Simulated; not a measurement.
**ZnWO4: the band gap up the ladder of functionals**

An exercise on one series of results from a longer session: the logs are not shown, and one member is left open.

Program: an electronic-structure code. PAW datasets, plane waves. Spin-unpolarised throughout; all numbers are computed.

## The structure to begin with

The cell was relaxed beforehand with r2SCAN.

It is monoclinic, P2/c (No. 13); conventional cell a = 4.674 Å, b = 5.725 Å, c = 4.912 Å, β = 90.6°, 10.95 Å³ an atom. Zn has 6 O at 2.03–2.21 Å; W has 6 O at 1.79–2.14 Å; O has 2 W at 1.90–2.14 Å and 1 Zn at 2.03 Å; O has 1 W at 1.79 Å and 2 Zn at 2.07–2.21 Å.

The structure in full:

```cif
data_structure
_symmetry_space_group_name_H-M 'P 1'
_symmetry_Int_Tables_number 1
_cell_length_a 4.6744
_cell_length_b 5.7248
_cell_length_c 4.9123
_cell_angle_alpha 90.000
_cell_angle_beta 90.564
_cell_angle_gamma 90.000
_cell_volume 131.45
loop_
_atom_site_label
_atom_site_type_symbol
_atom_site_fract_x
_atom_site_fract_y
_atom_site_fract_z
_atom_site_occupancy
Zn1 Zn 0.50000 0.67959 0.25000 1
Zn2 Zn 0.50000 0.32041 0.75000 1
W1 W 0.00000 0.18299 0.25000 1
W2 W 0.00000 0.81701 0.75000 1
O1 O 0.21682 0.10598 0.93648 1
O2 O 0.78318 0.10598 0.56352 1
O3 O 0.78318 0.89402 0.06352 1
O4 O 0.21682 0.89402 0.43648 1
O5 O 0.25623 0.37597 0.40308 1
O6 O 0.74377 0.37597 0.09692 1
O7 O 0.74377 0.62403 0.59692 1
O8 O 0.25623 0.62403 0.90308 1
```

Set-up of the first run:

The input, input.yaml:

```yaml
crystal:
  lattice:
    - [4.6743622734, 0.0, 0.0020928807]
    - [0.0, 5.724763834, 0.0]
    - [-0.0505203748, 0.0, 4.9120814302]
  atoms:
    - { symbol: Zn, position: [0.5, 0.6795928522, 0.25] }
    - { symbol: Zn, position: [0.5, 0.3204071478, 0.75] }
    - { symbol: W, position: [0.0, 0.1829932491, 0.25] }
    - { symbol: W, position: [0.0, 0.8170067509, 0.75] }
    - { symbol: O, position: [0.2168162675, 0.1059779122, 0.9364774799] }
    - { symbol: O, position: [0.7831837325, 0.1059779122, 0.5635225201] }
    - { symbol: O, position: [0.7831837325, 0.8940220878, 0.0635225201] }
    - { symbol: O, position: [0.2168162675, 0.8940220878, 0.4364774799] }
    - { symbol: O, position: [0.2562309933, 0.3759674403, 0.4030816276] }
    - { symbol: O, position: [0.7437690067, 0.3759674403, 0.0969183724] }
    - { symbol: O, position: [0.7437690067, 0.6240325597, 0.5969183724] }
    - { symbol: O, position: [0.2562309933, 0.6240325597, 0.9030816276] }
kpoints:
  mp_grid: { grid: [6, 4, 6] }
  band_path:
    path:
      - [0.0, 0.0, 0.0]
      - [4.052548254796e-37, 0.5, -1.734013328263e-18]
      - [-4.858249120784e-20, 0.5, 0.5]
      - [-4.858249120784e-20, 2.992906448004e-34, 0.5]
      - [0.0, 0.0, 0.0]
      - [-0.5, -8.433601367475e-19, 0.5]
      - [-0.5, 0.5, 0.5]
      - [4.052548254796e-37, 0.5, -1.734013328263e-18]
      - [-0.5, 0.5, 8.992849742498e-18]
      - [-0.5, -8.433601367475e-19, 9.670937571867e-18]
      - [0.0, 0.0, 0.0]
    npoints: 10
hamiltonian:
  xc: pbe
scf:
  occupations: { method: fermi_dirac, width: 0.02 }
  n_extra_bands: 7
output:
  forces: true
  stress: true
  eigenvalues: true
  write_density: true
  write_potential: true
  elf: true
  volumetric_format: npy
```

On the command line:

```console
$ dft run input.yaml --threads 8 --pin off --max-ram 20275MiB --backend cpu --events-out ev --progress --plain --runs-dir out
```

Steps of the session up to this table: PBE bands along the symmetry lines; r2SCAN; HSE06 at the same geometry; PBE+SOC at the same geometry; Single point with PBE0; LDA at the same geometry; Single point with DDH-PBE0; r2SCAN0 at the same geometry.

One table of the session follows, with a row left open; its other results are not shown here.

```
   level  gap (eV)
     PBE      2.96
  r2SCAN      3.29
   HSE06      4.41
 PBE+SOC      2.92
    PBE0         ?
     LDA      2.84
DDH-PBE0      4.61
 r2SCAN0      5.45
```

Q: Estimate the row for PBE0 from the others.

**Answer.** gap (eV): 5.17. In the column «gap (eV)» it lies between DDH-PBE0 (4.61) and r2SCAN0 (5.45).

Meshes: PBE 6×4×6, r2SCAN 6×4×6, HSE06 4×4×4, PBE+SOC 6×4×6, PBE0 4×4×4, LDA 6×4×6, DDH-PBE0 4×4×4, r2SCAN0 4×4×4

Limits of these values: Warnings in the runs' records: stress scf threshold loose, stress exchange threshold loose.

Cost: 8 timed runs behind this (inputs of 12 atoms) needed 3 s to 2 min of wall time each (median 58 s), on 8 threads of Intel Xeon 6975P-C (Granite Rapids). Of these: LDA single point, 3 s; PBE band structure, 4.8 s; r2SCAN single point, 6.3 s; HSE06 single point, 81 s; PBE0 single point, 82 s; r2SCAN0 single point, 2 min. Each time covers all that its run computed. The hosts were shared with other jobs. The program was a development build.
